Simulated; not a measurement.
# BaS (P6_3/mmc, relaxed from the wurtzite prototype): independent-particle optics, part 2 of 3

Aim: the dielectric function of BaS (P6_3/mmc, relaxed from the wurtzite prototype) in the independent-particle picture, and how it depends on the functional and on the gap. Plan: HSE06 for the gap; optics with PBE on 6×6×4; optics with r2SCAN on 6×6×4; optics with PBE and scissors to the HSE06 gap on 6×6×4; optics with PBE with spin-orbit coupling on 6×6×4.

Plane waves, PAW; no local fields, no excitons; no spin-orbit coupling unless a run is so named. Earlier steps stand in the parts before.

## 4. Optics, r2SCAN

Contents of input.yaml:

```yaml
crystal:
  lattice:
    - [5.3818569276, 0.0, 0.0]
    - [-2.6909284638, 4.6608248189, 0.0]
    - [0.0, 0.0, 6.3833272721]
  atoms:
    - { symbol: Ba, position: [0.3333333333, 0.6666666667, -0.0625] }
    - { symbol: Ba, position: [0.6666666667, 0.3333333333, 0.4375] }
    - { symbol: S, position: [0.3333333333, 0.6666666667, 0.4375] }
    - { symbol: S, position: [0.6666666667, 0.3333333333, 0.9375] }
kpoints:
  mp_grid: { grid: [6, 6, 4] }
hamiltonian:
  xc: r2scan
scf:
  occupations: { method: fixed }
output:
  optics:
    e_range: [0, 15]
    de: 0.05
    sigma: 0.1
    bands: { spectra_wanted_up_to: 15 }
```

The run is started by

```
> dft run input.yaml --threads 4 --pin off --max-ram 3686MiB --backend cpu --events-out ev --progress --plain --runs-dir out
```

The program printed:

```text
Warning: RAYON_NUM_THREADS=4 ignored (pool sized by the plan → 4); use --threads N
Engine: dft, x86_64-unknown-linux-gnu
Pseudopotentials: kind: paw
Pseudopotential: Ba, paw, valence charge 10, recommended cutoff 500 eV (meta_gga), Ba.paw
Pseudopotential: S, paw, valence charge 6, recommended cutoff 500 eV (meta_gga), S.paw
Functional definition: r2SCAN
  parameter k0 = 0.174
  parameter k1 = 0.065
  parameter a1 = 4.9479
  exchange = r2scan_x(k0 = k0, k1 = k1, a1 = a1)
  correlation = r2scan_c
Crystal: 4 atoms, lattice volume = 160.119 Å³
Basis set: ecut = 500 eV, 4067 PW (Γ), exchange–correlation on 160×160×192 points (64 copies of the dense FFT grid, shifted against one another)
Bands: 20, of which v1, the nominal top of the filled ones, is band 16 counted from 1 (15 counted from 0)
Symmetry: 24 space group operations
Space group: P63/mmc (ITA 194), of the structure as read, at distance tolerance 5.4e-5 Å
k-points: 21 of 144
Non-local potential: Ba, projectors of the file, l = 0: 3, l = 1: 2, l = 2: 2, l = 3: 2
Non-local potential: S, projectors of the file, l = 0: 2, l = 1: 2, l = 2: 2
PAW form: soft (Blöchl's): semilocal exchange-correlation on the pseudo side does not see the compensation charge
PAW frozen core: Ba, regenerated for the run's functional (the file was generated under x = pbe(κ = 0.804, μ = 0.2195149727645171), c = pbe(β = 0.06672455060314922))
PAW frozen core: S, regenerated for the run's functional (the file was generated under x = pbe(κ = 0.804, μ = 0.2195149727645171), c = pbe(β = 0.06672455060314922))
PAW one-centre angular grid: Ba, 302 points (default); XC on 160 Gauss nodes
PAW one-centre angular grid: S, 302 points (default); XC on 160 Gauss nodes
Initial density: superposition of atomic densities (neutral atoms: chi_scale 0, normalization atom), corrected by the library's trained network
Initial wavefunctions: pseudopotential atomic-orbital guess
Functional: x = r2scan, c = r2scan; τ floored in thin density (d = 2e-4 eV/Å³)
SCF iter   1: F=—  HF=-13749.601242 eV  |F-HF|=—  |Δ(HF+E_count)|=         —  Δρ=3.76e-3  dr2=2.43e-2  dr2_τ=1.16e-2  ethr=1.77e-3  ⟨swp⟩=5.2  Hψ=2035  notcnv=0  defer=26
preconditioner: auto → Resta (q_TF=auto, 2.086 Å⁻¹)  ε∞=2.8  [insulator: Δε(μ)=2.974 eV  Ē_g=11.468 eV  n_scr=22 (ndim 8)  ℏωp=15.5 eV  f_vac=0.129  ε∞_Penn≈2.8]
SCF iter   2: F=—  HF=-13749.716850 eV  |F-HF|=—  |Δ(HF+E_count)|=   1.16e-1  Δρ=1.99e-3  dr2=5.45e-3  dr2_τ=3.34e-4  ethr=7.60e-5  ⟨swp⟩=3.0  Hψ=1019  notcnv=0  defer=39
SCF iter   3: F=—  HF=-13749.716424 eV  |F-HF|=—  |Δ(HF+E_count)|=   4.25e-4  Δρ=3.36e-4  dr2=1.64e-4  dr2_τ=2.67e-5  ethr=1.70e-5  ⟨swp⟩=3.0  Hψ=812  notcnv=0  defer=40
SCF iter   4: F=—  HF=-13749.716524 eV  |F-HF|=—  |Δ(HF+E_count)|=   9.97e-5  Δρ=8.94e-5  dr2=1.33e-5  dr2_τ=1.28e-6  ethr=5.12e-7  ⟨swp⟩=2.0  Hψ=768  notcnv=0  defer=40
SCF iter   5: F=—  HF=-13749.716527 eV  |F-HF|=—  |Δ(HF+E_count)|=   3.14e-6  Δρ=2.56e-5  dr2=1.15e-6  dr2_τ=5.68e-8  ethr=4.17e-8  ⟨swp⟩=2.0  Hψ=578  notcnv=0  defer=27
SCF iter   6: F=—  HF=-13749.716587 eV  |F-HF|=—  |Δ(HF+E_count)|=   5.98e-5  Δρ=4.64e-6  dr2=4.32e-8  dr2_τ=2.73e-9  ethr=3.60e-9  ⟨swp⟩=2.5  Hψ=740  notcnv=0  defer=13
SCF iter   7: F=—  HF=-13749.716587 eV  |F-HF|=—  |Δ(HF+E_count)|=   5.12e-8  Δρ=1.01e-6  dr2=2.25e-9  dr2_τ=9.88e-11  ethr=1.35e-10  ⟨swp⟩=2.9  Hψ=748  notcnv=0  defer=13
SCF iter   8: F=—  HF=-13749.716587 eV  |F-HF|=—  |Δ(HF+E_count)|=   2.21e-9  Δρ=3.12e-7  dr2=1.64e-10  dr2_τ=8.53e-12  ethr=7.05e-12  ⟨swp⟩=2.0  Hψ=588  notcnv=0  defer=13
SCF iter   9: F=-13749.716587 eV  HF=-13749.716587 eV  |F-HF|=1.64e-11  |Δ(HF+E_count)|=  1.27e-10  Δρ=6.94e-8  dr2=7.00e-12  dr2_τ=4.91e-13  ethr=1.00e-12  ⟨swp⟩=4.8  Hψ=2217  notcnv=0
SCF 1 converged in 9 iterations: F = -13749.716587 eV  dr2 = 7.00e-12
NSCF: frozen V_eff on 21 k-points
Optics k sum: 0 of 21 k-points
[...]
output.optics: what the bands over the 61 summed would add to eps1, eps2 and the energy-loss function is held between a lower and an upper bound (10 Lanczos steps). eps1, eps2 and their loss function (loss_summed_bands) are given on every row as the summed bands alone make them. Along an axis, on a row where the two bounds hold the loss function to about 1 % of the greater of itself and 0.5 % of |1/eps|, its cell (loss_completed) is given, with the completed eps1 and eps2 that it is formed of (a cell that is left empty reads nan in the table and null in the record). The two bounds hold it so along every axis on all 301 rows up to 15.000 eV. The run works to bound the rows up to 15.000 eV and no higher ones: a peak of the loss function over that energy may be left empty with no warning. To have the run work for it, set output.optics.bands.spectra_wanted_up_to to a higher energy. perfect_screening_sum, loss_f_sum_n_eff and, beside carriers, perfect_screening_limit are those of loss_summed_bands: over the bounded function the two sums would run over rows that are not all bounded, and lack what the bands left out lay past the top of the energy grid. Bounded is said of the bands left out alone, which are those that the basis at basis.ecutwfc holds: it says nothing of that cutoff, of the k-point mesh, of what the sum inside its cells errs by (eps2_relative_error), of the factors of all_electron_strengths, nor of how far the SCF is converged. The bands left out are taken at the k-points, and what their mean over the points' cells stands off that by is in neither bound: the run's estimate of it, which the test of a row counts in, is 0.08 % of |eps| at the most among the values given; where the mean stood off by over 0.5 % the points' spread read 0.1 to 3 times that
SCF converged after 9 iterations
Free energy (F): -13749.716587 eV
Harris-Foulkes:  -13749.716587 eV  (|F-HF|=1.64e-11)
Internal energy: -13749.716587 eV  (E = F + TS)
E sigma→0 (E₀):  -13749.716587 eV
Fermi energy:    3.739875 eV
--- Per-component energies (eV) ---
  E_band       = -179.307827
  E_kinetic    = 551.648093
  E_local      = -1117.067028  (includes V_loc(G=0)·N_el)
  E_nonlocal   = 167.516541
  E_hartree    = 381.387301
  E_xc         = -499.834641
  E_vxc        = -487.227524  (∫ρ·V_xc dr)
  E_paw        = -11722.101464  (= ΣΔE_a)
  E_vpaw       = -80.660558  (= ΣTr[D̂ρ^β])
  E_aug_tail   = 0.000000  (compensation charges beyond the density's cutoff)
  E_vtau       = 23.708052  (kinetic-family band-sum trace: ∫τ·v_τ [+ j·A + Jᵃ·Aᵃ] dr)
  E_ewald      = -1511.186688
  E_core_change = -0.078702  (= ΣΔE_core)
  E_smearing   = -0.000000  (= −TS)
  E_closure    = -0.000000  (closes the sum)
  Σ components = -13749.716587   (vs F -13749.716587, Δ=0.00e0)
--- Band table (eV; the first three rows and the last of 21) ---
  k-point 0: bands = ["-23.1412", "-23.0864", "-8.2131", "-8.0557", "-8.0557", "-7.8991", "-7.8991", "-7.7879", "-6.9255", "-6.8691", "2.8491", "2.8491", "2.9261", "2.9261", "3.3799", "3.7399", "6.8750", "7.9413", "7.9413", "9.1813"]
  k-point 1: bands = ["-23.1330", "-23.0942", "-8.3356", "-8.0979", "-8.0326", "-8.0326", "-7.9219", "-7.9219", "-6.5968", "-6.5666", "2.8128", "2.8128", "2.8715", "2.8715", "2.9558", "3.0975", "7.1855", "8.4574", "8.4574", "8.8972"]
  k-point 2: bands = ["-23.1134", "-23.1134", "-8.3676", "-8.3676", "-7.9771", "-7.9771", "-7.9771", "-7.9771", "-6.3262", "-6.3262", "2.5744", "2.5744", "2.7986", "2.7986", "2.7986", "2.7986", "7.8768", "7.8768", "9.7455", "9.7455"]
  k-point 20: bands = ["-23.1079", "-23.1079", "-8.8444", "-8.8444", "-8.0456", "-8.0456", "-7.8062", "-7.8062", "-5.8248", "-5.8248", "2.2895", "2.2895", "2.9458", "2.9458", "3.3356", "3.3356", "7.4526", "7.4526", "9.1683", "9.1683"]
```

It took 28 s on 4 threads of AMD EPYC 9R45 (Zen 5), shared host; peak memory 1.7 GiB.

optics.tsv begins:

```
# eps_inf(xx yy zz) = 3.922017 3.922017 4.030553
# eps_inf_bands = all
# eps_inf_summed_bands(xx yy zz) = 3.899347 3.899347 4.006812
# eps_inf_completed(xx yy zz) = 3.922017 3.922017 4.030553
# eps2_relative_error = 0.0022
# eps_inf_relative_error = 0.0038
# f_sum_n_eff(xx yy zz) = 30.070707 30.070707 29.938211 of n_electrons = 32.000000
# n_bands = 61
# n_bands_set_by = photon_energy
# valid_up_to_ev = 17.344940
# least_direct_gap_ev = 3.016581e0 at k(fractional) = 0.333333 0.333333 0.000000, k_point = 18, channel = 0, bands = 15 16 (counted from 0)
```

The dielectric function from optics.tsv (yy equals xx), one row in 9 (narrow peaks fall between the rows):

```tsv
E (eV)	ε₂ xx	ε₂ zz	ε₁ xx	ε₁ zz
2.80	0.00	0.00	4.80	5.23
3.25	0.16	1.34	5.61	5.97
3.70	0.81	1.99	6.27	5.47
4.15	2.82	2.42	7.71	5.08
4.60	5.72	2.12	5.07	4.80
5.05	3.90	2.98	2.70	5.06
5.50	2.52	3.27	3.00	5.68
5.95	2.73	4.78	4.98	5.23
6.40	5.81	6.28	4.33	2.48
6.85	5.61	4.77	2.03	2.40
7.30	6.37	7.62	0.02	1.34
7.75	4.74	4.17	-1.61	-1.42
8.20	1.64	4.06	-1.50	-0.66
8.65	1.35	2.07	0.65	-1.10
9.10	1.53	2.02	0.73	-0.50
9.55	2.14	1.79	-0.01	-0.45
10.00	1.59	1.41	0.15	-0.49
10.45	1.24	0.95	0.12	-0.21
10.90	1.07	1.01	0.49	-0.15
11.35	1.13	0.59	0.36	0.19
11.80	0.83	0.40	0.63	0.48
12.25	1.04	0.50	1.00	0.97
12.70	0.80	0.54	0.85	1.07
13.15	0.92	0.60	1.33	1.35
13.60	1.27	0.91	1.06	0.96
14.05	1.12	0.89	0.94	1.52
14.50	0.90	1.13	1.31	1.68
14.95	1.29	1.48	1.07	1.38
```

Tallest peaks of ε₂ (mean of the periodic axes): 6.0 at 6.45 eV, 5.7 at 6.70 eV, 6.8 at 7.25 eV.

## 5. Optics, PBE + 0.92 eV scissors

The scissors of 0.924 eV comes from the difference of HSE06 and PBE direct gaps in separate runs.

Changes to input.yaml since step 4:

```diff
@@ -13,3 +13,3 @@
 hamiltonian:
-  xc: r2scan
+  xc: pbe
 scf:
@@ -22 +22,2 @@
     bands: { spectra_wanted_up_to: 15 }
+    scissors: 0.924
```

The run is started by

```
> dft run input.yaml --threads 4 --pin off --max-ram 3686MiB --backend cpu --events-out ev --progress --plain --runs-dir out
```

The program printed:

```text
Warning: RAYON_NUM_THREADS=4 ignored (pool sized by the plan → 4); use --threads N
[... 9 set-up lines as earlier in the session ...]
Crystal: 4 atoms, lattice volume = 160.119 Å³
Basis set: ecut = 420 eV, 3087 PW (Γ)
Bands: 20, of which v1, the nominal top of the filled ones, is band 16 counted from 1 (15 counted from 0)
[... 2 set-up lines as earlier in the session ...]
k-points: 21 of 144
[... 8 set-up lines as earlier in the session ...]
SCF iter   1: F=—  HF=-13711.327742 eV  |F-HF|=—  |Δ(HF+E_count)|=         —  Δρ=6.65e-4  dr2=8.69e-4  ethr=1.77e-3  ⟨swp⟩=6.0  Hψ=2117  notcnv=0  defer=25
preconditioner: auto → Resta (q_TF=auto, 2.086 Å⁻¹)  ε∞=3.1  [insulator: Δε(μ)=2.560 eV  Ē_g=10.832 eV  n_scr=22 (ndim 8)  ℏωp=15.5 eV  f_vac=0.129  ε∞_Penn≈3.1]
SCF iter   2: F=—  HF=-13711.327519 eV  |F-HF|=—  |Δ(HF+E_count)|=   2.23e-4  Δρ=3.78e-4  dr2=3.78e-4  ethr=2.71e-6  ⟨swp⟩=2.1  Hψ=951  notcnv=0  defer=41
SCF iter   3: F=—  HF=-13711.328238 eV  |F-HF|=—  |Δ(HF+E_count)|=   7.19e-4  Δρ=9.06e-5  dr2=2.90e-5  ethr=1.18e-6  ⟨swp⟩=3.0  Hψ=782  notcnv=0  defer=40
SCF iter   4: F=—  HF=-13711.328311 eV  |F-HF|=—  |Δ(HF+E_count)|=   7.29e-5  Δρ=3.06e-5  dr2=2.54e-6  ethr=9.06e-8  ⟨swp⟩=2.4  Hψ=684  notcnv=0  defer=39
SCF iter   5: F=—  HF=-13711.328317 eV  |F-HF|=—  |Δ(HF+E_count)|=   5.65e-6  Δρ=1.26e-5  dr2=6.23e-7  ethr=7.93e-9  ⟨swp⟩=2.6  Hψ=719  notcnv=0  defer=29
SCF iter   6: F=—  HF=-13711.328317 eV  |F-HF|=—  |Δ(HF+E_count)|=   4.62e-7  Δρ=4.48e-6  dr2=2.95e-8  ethr=1.95e-9  ⟨swp⟩=2.0  Hψ=587  notcnv=0  defer=29
SCF iter   7: F=—  HF=-13711.328317 eV  |F-HF|=—  |Δ(HF+E_count)|=   6.12e-8  Δρ=4.65e-7  dr2=6.82e-10  ethr=9.22e-11  ⟨swp⟩=2.8  Hψ=697  notcnv=0  defer=29
SCF iter   8: F=—  HF=-13711.328317 eV  |F-HF|=—  |Δ(HF+E_count)|=   2.68e-9  Δρ=1.31e-7  dr2=3.82e-11  ethr=2.13e-12  ⟨swp⟩=2.0  Hψ=716  notcnv=0  defer=29
SCF iter   9: F=-13711.328317 eV  HF=-13711.328317 eV  |F-HF|=1.82e-12  |Δ(HF+E_count)|=  1.38e-10  Δρ=2.26e-8  dr2=1.01e-12  ethr=1.00e-12  ⟨swp⟩=7.3  Hψ=2150  notcnv=0
SCF 1 converged in 9 iterations: F = -13711.328317 eV  dr2 = 1.01e-12
NSCF: frozen V_eff on 21 k-points
Optics k sum: 0 of 21 k-points
[...]
output.optics: what the bands over the 59 summed would add to eps1, eps2 and the energy-loss function is held between a lower and an upper bound (10 Lanczos steps). eps1, eps2 and their loss function (loss_summed_bands) are given on every row as the summed bands alone make them. Along an axis, on a row where the two bounds hold the loss function to about 1 % of the greater of itself and 0.5 % of |1/eps|, its cell (loss_completed) is given, with the completed eps1 and eps2 that it is formed of (a cell that is left empty reads nan in the table and null in the record). The two bounds hold it so along every axis on all 301 rows up to 15.000 eV. The run works to bound the rows up to 15.000 eV and no higher ones: a peak of the loss function over that energy may be left empty with no warning. To have the run work for it, set output.optics.bands.spectra_wanted_up_to to a higher energy. perfect_screening_sum, loss_f_sum_n_eff and, beside carriers, perfect_screening_limit are those of loss_summed_bands: over the bounded function the two sums would run over rows that are not all bounded, and lack what the bands left out lay past the top of the energy grid. Bounded is said of the bands left out alone, which are those that the basis at basis.ecutwfc holds: it says nothing of that cutoff, of the k-point mesh, of what the sum inside its cells errs by (eps2_relative_error), of the factors of all_electron_strengths, nor of how far the SCF is converged. The bands left out are taken at the k-points, and what their mean over the points' cells stands off that by is in neither bound: the run's estimate of it, which the test of a row counts in, is 0.06 % of |eps| at the most among the values given; where the mean stood off by over 0.5 % the points' spread read 0.1 to 3 times that
SCF converged after 9 iterations
Free energy (F): -13711.328317 eV
Harris-Foulkes:  -13711.328317 eV  (|F-HF|=1.82e-12)
Internal energy: -13711.328317 eV  (E = F + TS)
E sigma→0 (E₀):  -13711.328317 eV
Fermi energy:    3.985897 eV
--- Per-component energies (eV) ---
  E_band       = -162.750313
  E_kinetic    = 551.885106
  E_local      = -1120.344828  (includes V_loc(G=0)·N_el)
  E_nonlocal   = 170.374120
  E_hartree    = 382.839152
  E_xc         = -532.689160
  E_vxc        = -448.953511  (∫ρ·V_xc dr)
  E_paw        = -11652.206020  (= ΣΔE_a)
  E_vpaw       = -81.389505  (= ΣTr[D̂ρ^β])
  E_aug_tail   = -0.000000  (compensation charges beyond the density's cutoff)
  E_ewald      = -1511.186688
  E_smearing   = -0.000000  (= −TS)
  E_closure    = 0.000000  (closes the sum)
  Σ components = -13711.328317   (vs F -13711.328317, Δ=0.00e0)
--- Band table (eV; the first three rows and the last of 21) ---
  k-point 0: bands = ["-22.1565", "-22.1049", "-7.6323", "-7.4756", "-7.4756", "-7.3196", "-7.3196", "-7.2097", "-6.2366", "-6.1724", "3.1045", "3.1045", "3.1751", "3.1751", "3.6291", "3.9859", "6.8041", "7.7249", "7.7249", "8.8638"]
  k-point 1: bands = ["-22.1488", "-22.1123", "-7.7261", "-7.4810", "-7.4526", "-7.4526", "-7.3423", "-7.3423", "-5.9343", "-5.9189", "3.0657", "3.0657", "3.1206", "3.1206", "3.1994", "3.3283", "7.1292", "8.2239", "8.2239", "8.7564"]
  k-point 2: bands = ["-22.1304", "-22.1304", "-7.7371", "-7.7371", "-7.3974", "-7.3974", "-7.3974", "-7.3974", "-5.6925", "-5.6925", "2.8124", "2.8124", "3.0486", "3.0486", "3.0486", "3.0486", "7.7981", "7.7981", "9.4626", "9.4626"]
  k-point 20: bands = ["-22.1256", "-22.1256", "-8.1827", "-8.1827", "-7.4623", "-7.4623", "-7.2299", "-7.2299", "-5.2228", "-5.2228", "2.5148", "2.5148", "3.1923", "3.1923", "3.5878", "3.5878", "7.4004", "7.4004", "8.9333", "8.9333"]
```

It took 20 s on 4 threads of AMD EPYC 9R45 (Zen 5), shared host; peak memory 1.2 GiB.

From the head of optics.tsv:

```
# eps_inf(xx yy zz) = 3.834273 3.834273 4.003459
# eps_inf_bands = all
# eps_inf_summed_bands(xx yy zz) = 3.808486 3.808486 3.975601
# eps_inf_completed(xx yy zz) = 3.834273 3.834273 4.003459
# eps2_relative_error = 0.0021
# eps_inf_relative_error = 0.0038
# f_sum_n_eff(xx yy zz) = 28.461294 28.461294 28.259097 of n_electrons = 32.000000
# n_bands = 59
# n_bands_set_by = photon_energy
# valid_up_to_ev = 16.324247
# least_direct_gap_ev = 2.669241e0 at k(fractional) = 0.333333 0.333333 0.000000, k_point = 18, channel = 0, bands = 15 16 (counted from 0)
```

The dielectric function from optics.tsv (yy equals xx), one row in 6 (narrow peaks fall between the rows):

```csv
E (eV),ε₂ xx,ε₂ zz,ε₁ xx,ε₁ zz
3.35,0.00,0.00,4.87,5.46
3.65,0.00,0.69,5.31,6.55
3.95,0.46,1.86,5.97,6.19
4.25,0.88,2.33,6.36,5.85
4.55,1.47,2.56,7.00,5.33
4.85,3.72,2.79,7.69,5.40
5.15,5.51,2.47,6.08,4.97
5.45,5.10,3.01,3.50,5.79
5.75,3.87,3.49,3.15,5.89
6.05,3.07,5.37,3.66,5.68
6.35,3.29,5.86,4.47,4.89
6.65,5.23,6.88,5.68,2.83
6.95,6.96,5.24,3.29,2.17
7.25,6.63,6.30,2.11,4.17
7.55,7.34,7.84,0.45,1.31
7.85,5.65,6.04,-1.03,-1.68
8.15,4.90,4.06,-2.56,-1.44
8.45,2.28,5.41,-2.12,-0.53
8.75,1.25,2.84,-0.57,-2.58
9.05,2.12,1.88,0.27,-1.22
9.35,1.55,2.05,0.23,-0.79
9.65,2.69,2.15,0.13,-0.76
9.95,1.70,1.80,-0.33,-0.68
10.25,1.58,1.47,-0.07,-0.75
10.55,1.35,1.05,-0.10,-0.60
10.85,1.12,0.98,0.24,-0.24
11.15,1.12,0.88,0.44,-0.33
11.45,1.20,0.58,0.09,-0.07
11.75,0.84,0.46,0.46,0.21
12.05,0.79,0.34,0.71,0.46
12.35,0.97,0.44,0.89,0.80
12.65,1.09,0.56,0.69,0.79
12.95,0.82,0.55,0.77,0.97
13.25,0.67,0.53,1.07,1.11
13.55,1.11,0.70,1.34,1.42
13.85,1.31,1.03,1.00,1.06
14.15,1.23,0.89,0.89,1.39
14.45,0.95,1.04,0.90,1.41
14.75,0.95,1.30,1.30,1.58
```

Tallest peaks of ε₂ (mean of the periodic axes): 4.8 at 5.30 eV, 6.5 at 6.85 eV, 7.5 at 7.55 eV.

[end of part 2 of 3]
